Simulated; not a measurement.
# BiSb4O: one candidate of a structure search, part 4 of 4

Where does this trial cell of BiSb4O go when cell and atoms are let free?

DFT PBE, scalar-relativistic, plane waves, PAW. Earlier steps stand in the parts before.

### 5 Full relaxation

The end of the coarse run is made exact in the group found at a tolerance of 0.06 Å and reduced to its primitive cell.

Contents of input.yaml:

```yaml
crystal:
  lattice:
    - [5.3149569632, 0.0, 0.0]
    - [-2.6574784816, 4.6028877502, 0.0]
    - [0.0, 0.0, 6.0617446728]
  atoms:
    - { symbol: Sb, position: [0.3333333333, 0.6666666667, 0.7598473714] }
    - { symbol: Sb, position: [0.6666666667, 0.3333333333, 0.7598473714] }
    - { symbol: Sb, position: [0.6666666667, 0.3333333333, 0.2401526286] }
    - { symbol: Sb, position: [0.3333333333, 0.6666666667, 0.2401526286] }
    - { symbol: Bi, position: [0.0, 0.0, 0.5] }
    - { symbol: O, position: [0.0, 0.0, 0.0] }
basis:
  ecutwfc: 420
kpoints:
  mp_grid: { grid: [12, 12, 6] }
hamiltonian:
  xc: pbe
scf:
  occupations: { method: gaussian, width: 0.1 }
output:
  forces: true
  stress: true
  eigenvalues: true
relax:
  adjacent_minimum: "off"
  f_tol: 0.01
  max_steps: 80
  cell: { stress_tol: 0.05 }
```

The run is started by

```console
dft run input.yaml --threads 1 --pin off --max-ram 2560MiB --backend cpu --events-out ev --progress --plain --runs-dir out
```

The program printed:

```text
Warning: RAYON_NUM_THREADS=1 ignored (pool sized by the plan → 1); use --threads N
Engine: dft, x86_64-unknown-linux-gnu
Pseudopotentials: kind: paw
Pseudopotential: Sb, paw, valence charge 15, recommended cutoff 420 eV (normal), Sb.paw
Pseudopotential: Bi, paw, valence charge 15, recommended cutoff 420 eV (normal), Bi.paw
Pseudopotential: O, paw, valence charge 6, recommended cutoff 420 eV (normal), O.paw
Functional definition: PBE
  parameter kappa = 0.804
  parameter beta = 0.06672455060314922
  exchange = pbe_x(kappa = kappa, mu = beta*pi^2/3)
  correlation = pbe_c(beta = beta)
Crystal: 6 atoms, lattice volume = 148.295 Å³
Basis set: ecut = 420 eV, 2895 PW (Γ), exchange–correlation on 72×72×90 points (8 copies of the dense FFT grid, shifted against one another)
Bands: 49, of which v1, the nominal top of the filled ones, is band 41 counted from 1 (40 counted from 0)
Symmetry: 24 space group operations
Space group: P6/mmm (ITA 191), of the structure as read, at distance tolerance 5.3e-5 Å
k-points: 76 of 864
Non-local potential: Sb, projectors of the file, l = 0: 2, l = 1: 2, l = 2: 2, l = 3: 2
Non-local potential: Bi, projectors of the file, l = 0: 2, l = 1: 2, l = 2: 2, l = 3: 2
Non-local potential: O, projectors of the file, l = 0: 2, l = 1: 2, l = 2: 1
PAW form: soft (Blöchl's): semilocal exchange-correlation on the pseudo side does not see the compensation charge
PAW one-centre angular grid: Sb, 590 points (default); XC on 64 Gauss nodes
PAW one-centre angular grid: Bi, 590 points (default); XC on 64 Gauss nodes
PAW one-centre angular grid: O, 110 points (default); XC on 64 Gauss nodes
Initial density: superposition of atomic densities (neutral atoms: chi_scale 0, normalization atom), corrected by the library's trained network
Initial wavefunctions: pseudopotential atomic-orbital guess
Functional: x = pbe(κ = 0.804, μ = 0.2195149727645171), c = pbe(β = 0.06672455060314922)
SCF iter   1: F=—  HF=-38897.909611 eV  |F-HF|=—  |Δ(HF+E_count)|=         —  Δρ=7.57e-3  dr2=1.60e-1  ethr=1.77e-3  ⟨swp⟩=8.9  Hψ=15282  notcnv=0
preconditioner: auto → Kerker (q_TF=auto, 2.467 Å⁻¹)  [metal: Δε(μ)=0.024 eV  Ē_g=8.069 eV  σ=0.100 eV  W_gap=0.13  n_scr=28 (ndim 8)  ℏωp=17.0 eV  f_vac=0.000  D(μ)=3.34/eV (n_scr^D=20)]
SCF iter   2: F=—  HF=-38897.896691 eV  |F-HF|=—  |Δ(HF+E_count)|=   1.29e-2  Δρ=3.65e-3  dr2=4.49e-2  ethr=1.97e-4  ⟨swp⟩=1.0  Hψ=4332  notcnv=0
SCF iter   3: F=—  HF=-38897.892836 eV  |F-HF|=—  |Δ(HF+E_count)|=   3.85e-3  Δρ=8.78e-4  dr2=1.23e-3  ethr=5.54e-5  ⟨swp⟩=1.5  Hψ=3625  notcnv=0
SCF iter   4: F=—  HF=-38897.892447 eV  |F-HF|=—  |Δ(HF+E_count)|=   3.89e-4  Δρ=3.62e-4  dr2=4.00e-4  ethr=1.52e-6  ⟨swp⟩=2.0  Hψ=6620  notcnv=0
SCF iter   5: F=—  HF=-38897.892349 eV  |F-HF|=—  |Δ(HF+E_count)|=   9.89e-5  Δρ=1.12e-4  dr2=3.28e-5  ethr=4.94e-7  ⟨swp⟩=2.0  Hψ=4749  notcnv=0
SCF iter   6: F=—  HF=-38897.892358 eV  |F-HF|=—  |Δ(HF+E_count)|=   9.20e-6  Δρ=2.89e-5  dr2=1.28e-6  ethr=4.04e-8  ⟨swp⟩=3.0  Hψ=6945  notcnv=0
SCF iter   7: F=—  HF=-38897.892358 eV  |F-HF|=—  |Δ(HF+E_count)|=   2.39e-7  Δρ=6.31e-6  dr2=1.56e-7  ethr=1.58e-9  ⟨swp⟩=3.0  Hψ=6749  notcnv=0
SCF iter   8: F=-38897.892358 eV  HF=-38897.892358 eV  |F-HF|=8.56e-9  |Δ(HF+E_count)|=   1.88e-8  Δρ=1.96e-6  dr2=1.07e-8  ethr=1.23e-10  ⟨swp⟩=9.4  Hψ=14631  notcnv=0
SCF 1 converged in 8 iterations: F = -38897.892358 eV  dr2 = 1.07e-8
relax step   1: F+E_penalty+E_count = -38897.89235791 eV  Δ(F+E_penalty+E_count) = +0.000e0 eV  max|allowed force component| = 9.835e-2 eV/Å  Δτ_max = 0.0000 Å  P = +0.086 GPa  Ω = 148.295 Å³  (8 SCF iters, dr2 threshold 1.00e-7 eV, accepted)
Crystal: 6 atoms, lattice volume = 148.622 Å³
Basis set: ecut = 420 eV, 2919 PW (Γ), exchange–correlation on 72×72×90 points (8 copies of the dense FFT grid, shifted against one another)
Initial density: handed on by an earlier stage of this run
Initial wavefunctions: those handed on with the density
iter 1 solved again at ethr=1.32e-6 eV; its pass at ethr=3.10e-3 eV (dr2=1.07e-3 eV) is discarded
SCF iter   1: F=—  HF=-38897.892469 eV  |F-HF|=—  |Δ(HF+E_count)|=         —  Δρ=8.50e-4  dr2=1.01e-3  ethr=1.32e-6  ⟨swp⟩=2.6  Hψ=17589  notcnv=0
preconditioner: auto → Kerker (q_TF=auto, 2.466 Å⁻¹)  [metal: Δε(μ)=0.023 eV  Ē_g=8.034 eV  σ=0.100 eV  W_gap=0.13  n_scr=28 (ndim 8)  ℏωp=17.0 eV  f_vac=0.000  D(μ)=3.64/eV (n_scr^D=22)]
SCF iter   2: F=—  HF=-38897.892477 eV  |F-HF|=—  |Δ(HF+E_count)|=   8.69e-6  Δρ=5.04e-4  dr2=3.73e-4  ethr=1.24e-6  ⟨swp⟩=1.0  Hψ=3724  notcnv=0
SCF iter   3: F=—  HF=-38897.892496 eV  |F-HF|=—  |Δ(HF+E_count)|=   1.91e-5  Δρ=7.79e-5  dr2=1.37e-5  ethr=4.60e-7  ⟨swp⟩=1.4  Hψ=3761  notcnv=0
iter 4 did not close the SCF: its close was put off for the readings that it lacked (scf_convergence_deferred on its scf_iter line)
SCF iter   4: F=-38897.892496 eV  HF=-38897.892496 eV  |F-HF|=1.08e-8  |Δ(HF+E_count)|=   4.17e-7  Δρ=2.22e-5  dr2=5.32e-7  ethr=1.69e-8  ⟨swp⟩=2.0  Hψ=4649  notcnv=0
iter 5 did not close the SCF: its close was put off for the readings that it lacked (scf_convergence_deferred on its scf_iter line)
SCF iter   5: F=-38897.892496 eV  HF=-38897.892496 eV  |F-HF|=2.33e-8  |Δ(HF+E_count)|=   1.05e-7  Δρ=7.16e-6  dr2=7.69e-8  ethr=6.57e-10  ⟨swp⟩=2.0  Hψ=6772  notcnv=0
SCF iter   6: F=-38897.892496 eV  HF=-38897.892496 eV  |F-HF|=1.01e-9  |Δ(HF+E_count)|=   3.37e-8  Δρ=1.13e-6  dr2=3.70e-9  ethr=9.50e-11  ⟨swp⟩=1.7  Hψ=9361  notcnv=0
SCF 2 converged in 6 iterations: F = -38897.892496 eV  dr2 = 3.70e-9
relax step   2: F+E_penalty+E_count = -38897.89249606 eV  Δ(F+E_penalty+E_count) = -1.382e-4 eV  max|allowed force component| = 9.002e-2 eV/Å  Δτ_max = 0.0193 Å  P = -0.098 GPa  Ω = 148.622 Å³  energy of the carried Pulay correction = -2.449e-4 eV  (6 SCF iters, dr2 threshold 6.00e-7 eV, accepted)
Crystal: 6 atoms, lattice volume = 148.449 Å³
iter 1 solved again at ethr=2.15e-7 eV; its pass at ethr=3.10e-3 eV (dr2=1.74e-4 eV) is discarded
SCF iter   1: F=—  HF=-38897.894287 eV  |F-HF|=—  |Δ(HF+E_count)|=         —  Δρ=3.72e-4  dr2=1.89e-4  ethr=2.15e-7  ⟨swp⟩=3.0  Hψ=17673  notcnv=0
preconditioner: auto → Kerker (q_TF=auto, 2.466 Å⁻¹)  [metal: Δε(μ)=0.012 eV  Ē_g=8.038 eV  σ=0.100 eV  W_gap=0.06  n_scr=28 (ndim 8)  ℏωp=17.0 eV  f_vac=0.000  D(μ)=3.70/eV (n_scr^D=22)]
SCF iter   2: F=—  HF=-38897.894311 eV  |F-HF|=—  |Δ(HF+E_count)|=   2.49e-5  Δρ=2.29e-4  dr2=7.91e-5  ethr=2.15e-7  ⟨swp⟩=1.0  Hψ=3724  notcnv=0
SCF iter   3: F=—  HF=-38897.894312 eV  |F-HF|=—  |Δ(HF+E_count)|=   5.46e-7  Δρ=3.10e-5  dr2=2.52e-6  ethr=9.76e-8  ⟨swp⟩=1.9  Hψ=4000  notcnv=0
iter 4 did not close the SCF: its close was put off for the readings that it lacked (scf_convergence_deferred on its scf_iter line)
SCF iter   4: F=-38897.894312 eV  HF=-38897.894312 eV  |F-HF|=8.81e-9  |Δ(HF+E_count)|=   3.92e-8  Δρ=9.70e-6  dr2=1.09e-7  ethr=3.11e-9  ⟨swp⟩=2.0  Hψ=4703  notcnv=0
iter 5 did not close the SCF: its close was put off for the readings that it lacked (scf_convergence_deferred on its scf_iter line)
SCF iter   5: F=-38897.894312 eV  HF=-38897.894312 eV  |F-HF|=2.28e-9  |Δ(HF+E_count)|=   3.15e-8  Δρ=2.75e-6  dr2=1.28e-8  ethr=1.35e-10  ⟨swp⟩=2.0  Hψ=6752  notcnv=0
SCF iter   6: F=-38897.894312 eV  HF=-38897.894312 eV  |F-HF|=6.55e-11  |Δ(HF+E_count)|=   4.68e-9  Δρ=4.49e-7  dr2=3.93e-10  ethr=1.58e-11  ⟨swp⟩=1.1  Hψ=9018  notcnv=0
SCF 3 converged in 6 iterations: F = -38897.894312 eV  dr2 = 3.93e-10
relax step   3: F+E_penalty+E_count = -38897.89431201 eV  Δ(F+E_penalty+E_count) = -1.816e-3 eV  max|allowed force component| = 1.272e-3 eV/Å  Δτ_max = 0.0088 Å  P = -0.008 GPa  Ω = 148.449 Å³  energy of the carried Pulay correction = -1.149e-4 eV  (6 SCF iters, dr2 threshold 5.06e-7 eV, accepted)
Initial wavefunctions: pseudopotential atomic-orbital guess (no wavefunctions were taken with the density)
iter 1 solved again at ethr=4.22e-7 eV; its pass at ethr=3.10e-3 eV (dr2=3.42e-4 eV) is discarded
SCF iter   1: F=—  HF=-38897.894409 eV  |F-HF|=—  |Δ(HF+E_count)|=         —  Δρ=7.13e-6  dr2=2.45e-8  ethr=4.22e-7  ⟨swp⟩=3.0  Hψ=24147  notcnv=0
eigensolver tolerance schedule: the retry pair's looser diagonalisation over-reported the residual by 13967.63 of it (diagonalisation noise at an unbounded share of the residual, at the tolerance the schedule requests for it); recorded, not acted on — ethr = c·dr2/N_el stays at c = 1.0e-1
preconditioner: auto → Kerker (q_TF=auto, 2.466 Å⁻¹)  [metal: Δε(μ)=0.010 eV  Ē_g=8.038 eV  σ=0.100 eV  W_gap=0.06  n_scr=28 (ndim 8)  ℏωp=17.0 eV  f_vac=0.000  D(μ)=3.69/eV (n_scr^D=22)]
SCF iter   2: F=—  HF=-38897.894435 eV  |F-HF|=—  |Δ(HF+E_count)|=   2.60e-5  Δρ=3.15e-6  dr2=4.57e-9  ethr=3.02e-11  ⟨swp⟩=4.0  Hψ=10436  notcnv=0
SCF iter   3: F=—  HF=-38897.894435 eV  |F-HF|=—  |Δ(HF+E_count)|=   3.29e-9  Δρ=2.06e-6  dr2=1.71e-9  ethr=5.64e-12  ⟨swp⟩=2.8  Hψ=6929  notcnv=0
iter 4 did not close the SCF: its close was put off for the readings that it lacked (scf_convergence_deferred on its scf_iter line)
SCF iter   4: F=-38897.894435 eV  HF=-38897.894435 eV  |F-HF|=2.91e-11  |Δ(HF+E_count)|=   4.15e-9  Δρ=2.62e-7  dr2=5.53e-11  ethr=2.11e-12  ⟨swp⟩=2.0  Hψ=6817  notcnv=0
iter 5 did not close the SCF: its close was put off for the readings that it lacked (scf_convergence_deferred on its scf_iter line)
SCF iter   5: F=-38897.894435 eV  HF=-38897.894435 eV  |F-HF|=7.28e-12  |Δ(HF+E_count)|=  7.28e-12  Δρ=9.46e-8  dr2=9.29e-12  ethr=1.00e-12  ⟨swp⟩=1.0  Hψ=3724  notcnv=0
iter 6 did not close the SCF: its close was put off for the readings that it lacked (scf_convergence_deferred on its scf_iter line)
SCF iter   6: F=-38897.894435 eV  HF=-38897.894435 eV  |F-HF|=7.28e-12  |Δ(HF+E_count)|=  7.28e-12  Δρ=2.62e-8  dr2=8.48e-13  ethr=1.00e-12  ⟨swp⟩=1.0  Hψ=3724  notcnv=0
iter 7 did not close the SCF: its close was put off for the readings that it lacked (scf_convergence_deferred on its scf_iter line)
SCF iter   7: F=-38897.894435 eV  HF=-38897.894435 eV  |F-HF|=2.18e-11  |Δ(HF+E_count)|=  7.28e-12  Δρ=3.69e-9  dr2=2.57e-14  ethr=1.00e-12  ⟨swp⟩=1.0  Hψ=3724  notcnv=0
SCF iter   8: F=-38897.894435 eV  HF=-38897.894435 eV  |F-HF|=7.28e-12  |Δ(HF+E_count)|=    0.00e0  Δρ=2.48e-9  dr2=8.19e-15  ethr=1.00e-12  ⟨swp⟩=1.1  Hψ=7824  notcnv=0
SCF 4 converged in 8 iterations: F = -38897.894435 eV  dr2 = 8.19e-15
relax step   4: F+E_penalty+E_count = -38897.89443481 eV  Δ(F+E_penalty+E_count) = -1.228e-4 eV  max|allowed force component| = 1.269e-3 eV/Å  Δτ_max = 0.0000 Å  P = -0.007 GPa  Ω = 148.449 Å³  stress off target by 3.58e-2 GPa  SCF on the basis re-selected at this cell (its energy is not comparable with the rows above)  (8 SCF iters)
basis re-selected at this cell: Δ(F+E_penalty+E_count) = -1.228e-4 eV, ΔP = +0.001 GPa vs the last step (what re-selecting the basis moved, of the pressure what is left beyond the Pulay correction that the steps carried, after the strain that the cell walked since its last selection, with what the two solves' SCF thresholds leave and, on support functions, any second-order correction that the steps lacked; it is no measure of the basis error at this ecutwfc). This SCF's stress stands 3.58e-2 GPa from its target on what of the cell is left free (relax.cell.stress_tol is 5.00e-2 GPa) and its largest allowed force component is 1.27e-3 eV/Å (relax.f_tol is 1.00e-2 eV/Å): within both
SCF converged after 8 iterations
Free energy (F): -38897.894435 eV
Harris-Foulkes:  -38897.894435 eV  (|F-HF|=7.28e-12)
Internal energy: -38897.875967 eV  (E = F + TS)
E sigma→0 (E₀):  -38897.885201 eV
Entropy (-TS):   -0.018468 eV (-3.078 meV/atom)
Fermi energy:    10.872992 eV
--- Per-component energies (eV) ---
  E_band       = -693.364303
  E_kinetic    = 1297.272489
  E_local      = -7556.321443  (includes V_loc(G=0)·N_el)
  E_nonlocal   = 2056.642029
  E_hartree    = 3212.620305
  E_xc         = -777.833355
  E_vxc        = -621.843389  (∫ρ·V_xc dr)
  E_paw        = -29119.173977  (= ΣΔE_a)
  E_vpaw       = -2294.356408  (= ΣTr[D̂ρ^β])
  E_aug_tail   = 0.001817  (compensation charges beyond the density's cutoff)
  E_ewald      = -8011.083831
  E_smearing   = -0.018468  (= −TS)
  E_closure    = -0.000000  (closes the sum)
  Σ components = -38897.894435   (vs F -38897.894435, Δ=0.00e0)
--- Forces (eV/Å), atoms counted from 1 ---
  atom   1  Sb    -0.00000000     0.00000000     0.00126931
  atom   2  Sb     0.00000000    -0.00000000     0.00126931
  atom   3  Sb     0.00000000    -0.00000000    -0.00126931
  atom   4  Sb     0.00000000     0.00000000    -0.00126931
  atom   5  Bi    -0.00000000     0.00000000     0.00000000
  atom   6  O     -0.00000000     0.00000000     0.00000000
  max |Σ_I F_I| component: 1.67e-16 eV/Å
--- Stress (GPa, compression-positive) ---
        0.007608       0.000000       0.000000
        0.000000       0.007608       0.000000
        0.000000       0.000000      -0.035813
  P = ⅓ Tr σ = -0.0069 GPa (-0.069 kbar)
--- Band table (eV; the first three rows and the last of 76) ---
  k-point 0: bands = ["-18.5220", "-18.4542", "-18.4281", "-18.4281", "-18.4190", "-18.4190", "-18.4132", "-18.4132", "-18.3858", "-18.3858", "-18.3593", "-18.3593", "-18.3552", "-18.3552", "-18.3539", "-18.3539", "-18.3219", "-18.3219", "-18.3126", "-18.2351", "-12.3321", "-12.3321", "-12.3299", "-12.3299", "-12.3100", "-4.7719", "-2.0138", "1.1716", "1.2645", "2.6300", "5.8253", "6.1280", "6.9263", "6.9263", "7.6904", "7.6904", "8.4574", "8.7630", "9.1598", "9.1598", "10.0790", "10.0790", "12.5299", "12.5299", "12.6646", "14.7571", "14.7571", "14.9120", "14.9120"]
  k-point 1: bands = ["-18.5094", "-18.4411", "-18.4247", "-18.4247", "-18.4177", "-18.4177", "-18.4135", "-18.4135", "-18.3821", "-18.3821", "-18.3596", "-18.3596", "-18.3589", "-18.3589", "-18.3543", "-18.3543", "-18.3256", "-18.3256", "-18.3253", "-18.2485", "-12.3322", "-12.3322", "-12.3299", "-12.3299", "-12.3097", "-4.7615", "-1.9660", "0.5052", "1.7974", "2.7397", "5.2839", "6.4400", "7.0300", "7.0300", "7.7803", "7.7803", "8.9214", "8.9214", "9.0547", "9.2567", "9.8310", "9.8310", "12.0411", "12.6159", "12.6159", "14.5523", "15.1710", "15.1710", "15.1982"]
  k-point 2: bands = ["-18.4765", "-18.4202", "-18.4202", "-18.4149", "-18.4149", "-18.4096", "-18.4096", "-18.4067", "-18.3725", "-18.3725", "-18.3710", "-18.3710", "-18.3586", "-18.3579", "-18.3579", "-18.3557", "-18.3557", "-18.3349", "-18.3349", "-18.2834", "-12.3322", "-12.3322", "-12.3298", "-12.3298", "-12.3091", "-4.7403", "-1.8459", "-0.0994", "2.0909", "3.0659", "4.4096", "7.3326", "7.3326", "7.3647", "8.0237", "8.0237", "8.3835", "8.3835", "9.3267", "9.3267", "9.6860", "10.7498", "10.8915", "12.7348", "12.7348", "13.0546", "15.1218", "15.7561", "15.7561"]
  k-point 75: bands = ["-18.4586", "-18.4561", "-18.4414", "-18.4414", "-18.4114", "-18.4114", "-18.4055", "-18.3848", "-18.3834", "-18.3834", "-18.3623", "-18.3623", "-18.3598", "-18.3588", "-18.3588", "-18.3406", "-18.3234", "-18.3234", "-18.3156", "-18.3134", "-12.3337", "-12.3337", "-12.3294", "-12.3294", "-12.3072", "-4.6792", "-0.2679", "0.9373", "0.9373", "0.9633", "0.9633", "6.4657", "8.0271", "9.1786", "9.1786", "9.4000", "9.4000", "9.7877", "10.1123", "10.1123", "10.6032", "10.6032", "11.6076", "12.0630", "12.0630", "14.8322", "14.8322", "15.0876", "15.2132"]
--- Relaxed structure (3 steps of the walk, 3 accepted, 1 SCFs on fresh bases) ---
  F+E_penalty+E_count = -38897.89443481 eV   max|allowed force component| = 1.269e-3 eV/Å   (the final SCF, on the basis selected at the relaxed cell)
  cell:  # Å, volume = 148.4486 Å³
    - [5.320170229141353, 0.0, 0.0]
    - [-2.6600851145706765, 4.60740257089409, 0.0]
    - [0.0, 0.0, 6.05611759746681]
  atoms:
    - { symbol: Sb, position: [0.3333333333333333, 0.6666666666666666, 0.7581171088443095] }
    - { symbol: Sb, position: [0.6666666666666666, 0.3333333333333333, 0.7581171088443095] }
    - { symbol: Sb, position: [0.6666666666666666, 0.3333333333333333, 0.2418828911556904] }
    - { symbol: Sb, position: [0.3333333333333333, 0.6666666666666666, 0.2418828911556904] }
    - { symbol: Bi, position: [4.430097060457146e-35, -1.859634452609356e-35, 0.5] }
    - { symbol: O, position: [1.1159462181622364e-35, -1.3017441168265507e-34, 0.0] }
```

Wall time 2 min (1 thread of Intel Xeon Platinum 8259CL at 2.50GHz (Skylake/Cascade Lake), shared host); peak memory 0.74 GiB.

The steps of the relaxation:

```csv
step,energy from step 1 (eV/cell),largest force component (eV/Å),pressure (GPa),volume (Å³)
1,0.0000,0.0984,0.09,148.30
2,-0.0001,0.0900,-0.10,148.62
3,-0.0020,0.0013,-0.01,148.45
4,-0.0021,0.0013,-0.01,148.45
```

Step 1 is the start. Step 4 repeats the geometry before it on a plane-wave basis chosen anew for that cell, so its energy need not be comparable with the rows above.

|  | before | after | change |
| --- | --- | --- | --- |
| a (Å) | 5.315 | 5.320 | +0.1 % |
| b (Å) | 5.315 | 5.320 | +0.1 % |
| c (Å) | 6.062 | 6.056 | -0.1 % |
| volume (Å³/atom) | 24.72 | 24.74 | +0.1 % |
| shortest distance (Å) | 2.911 | 2.930 | +0.6 % |
| space group (0.01 Å) | P6/mmm | P6/mmm | same |

The run keeps the 24 symmetry operations of the start, so it could not have lowered the symmetry.

### 6 A further run, with the input changed

Contents of input.yaml:

```yaml
crystal:
  lattice:
    - [5.3201702291, 0.0, 0.0]
    - [-2.6600851146, 4.6074025709, 0.0]
    - [0.0, 0.0, 6.0561175975]
  atoms:
    - { symbol: Sb, position: [0.3333333333, 0.6666666667, 0.7581171088] }
    - { symbol: Sb, position: [0.6666666667, 0.3333333333, 0.7581171088] }
    - { symbol: Sb, position: [0.6666666667, 0.3333333333, 0.2418828912] }
    - { symbol: Sb, position: [0.3333333333, 0.6666666667, 0.2418828912] }
    - { symbol: Bi, position: [0.0, 0.0, 0.5] }
    - { symbol: O, position: [0.0, 0.0, 0.0] }
basis:
  ecutwfc: 420
  ecutrho_ratio: 2
kpoints:
  mp_grid: { grid: [12, 12, 6] }
hamiltonian:
  xc: pbe
scf:
  occupations: { method: gaussian, width: 0.1 }
  max_iter: 60
output:
  forces: true
  eigenvalues: true
  stress: true
```

The run is started by

```console
dft run input.yaml --threads 1 --pin off --max-ram 2560MiB --backend cpu --events-out ev --progress --plain --runs-dir out
```

The program printed, shortened:

```text
Warning: basis.ecutrho_ratio = 2 (ecutrho = 840 eV) is below the records' recommended 1680 eV
settings of this run that can trade accuracy for cost: basis.ecutrho_ratio < 4. Do not mix this run's numbers with those of runs without the same settings; the input reference describes each key
Warning: RAYON_NUM_THREADS=1 ignored (pool sized by the plan → 1); use --threads N
[...]
[... 2 set-up lines as earlier in the session ...]
[...]
  atom   5  Bi    -0.00000000    -0.00000000     0.00000000
  atom   6  O     -0.00000000     0.00000000     0.00000000
[...]
--- Stress (GPa, compression-positive) ---
        0.077359       0.000000       0.000000
        0.000000       0.077359       0.000000
        0.000000       0.000000       0.020522
  P = ⅓ Tr σ = 0.0584 GPa (0.584 kbar)
--- Band table (eV; the first three rows and the last of 76) ---
[...]
settings of this run that can trade accuracy for cost: basis.ecutrho_ratio < 4. Do not mix this run's numbers with those of runs without the same settings; the input reference describes each key
```

It took 42 s on 1 thread of Intel Xeon Platinum 8259CL at 2.50GHz (Skylake/Cascade Lake), shared host; peak memory 0.73 GiB.

### 7 A look at that input

This run ends as converged, with warnings (cutoff below recommended). Its log warns: «basis.ecutrho_ratio = 2 (ecutrho = 840 eV) is below the records' recommended 1680 eV»

Look at the input: basis.ecutrho_ratio is 2. What could go wrong: density grid too coarse. No harm here: the energy lies within 1 meV an atom of the sound run's.

The way back: delete basis.ecutrho_ratio (the default then holds).

```tsv
run	ending	energy change	pressure (GPa)	gap (eV)	force (eV/Å)	cycles	time
step 5	converged	0	0.0	0.00	0.00	-	2 min
altered	converged	-0.9 meV/atom	0.1	0.00	0.00	8	42 s
```

Changing the numerical grids moves the energy by -0.9 meV/atom. The log warns that the cutoff is under what these potentials recommend, so the shift holds truncation error.

### 8 Outcome

This closing draws on all 4 parts. Changes of volume or cell count from the first structure of part 1.

| quantity | value |
| --- | --- |
| symmetry at the end (tolerance 0.05 Å) | space group P6/mmm (No. 191) |
| conventional cell | a = 5.320 Å, b = 5.320 Å, c = 6.056 Å, α = 90.00°, β = 90.00°, γ = 120.00° |
| volume | 24.74 Å³/atom |
| energy over the elements (uncorrected; H, N, O, F and Cl as molecules) | +0.26 eV/atom |
| gap on the mesh | none (metal) |

The space group P6/mmm (No. 191) is kept, and the volume per atom shrinks by 15.1 % from the first guess. The formation energy is positive, so the separate elements lie lower. No finished test with a distortion of lower symmetry is shown, so the end may be a saddle point. The runs treat Bi, Sb without spin-orbit coupling. Spin polarisation is off in the runs that give these values; a magnetic solution could lie lower.
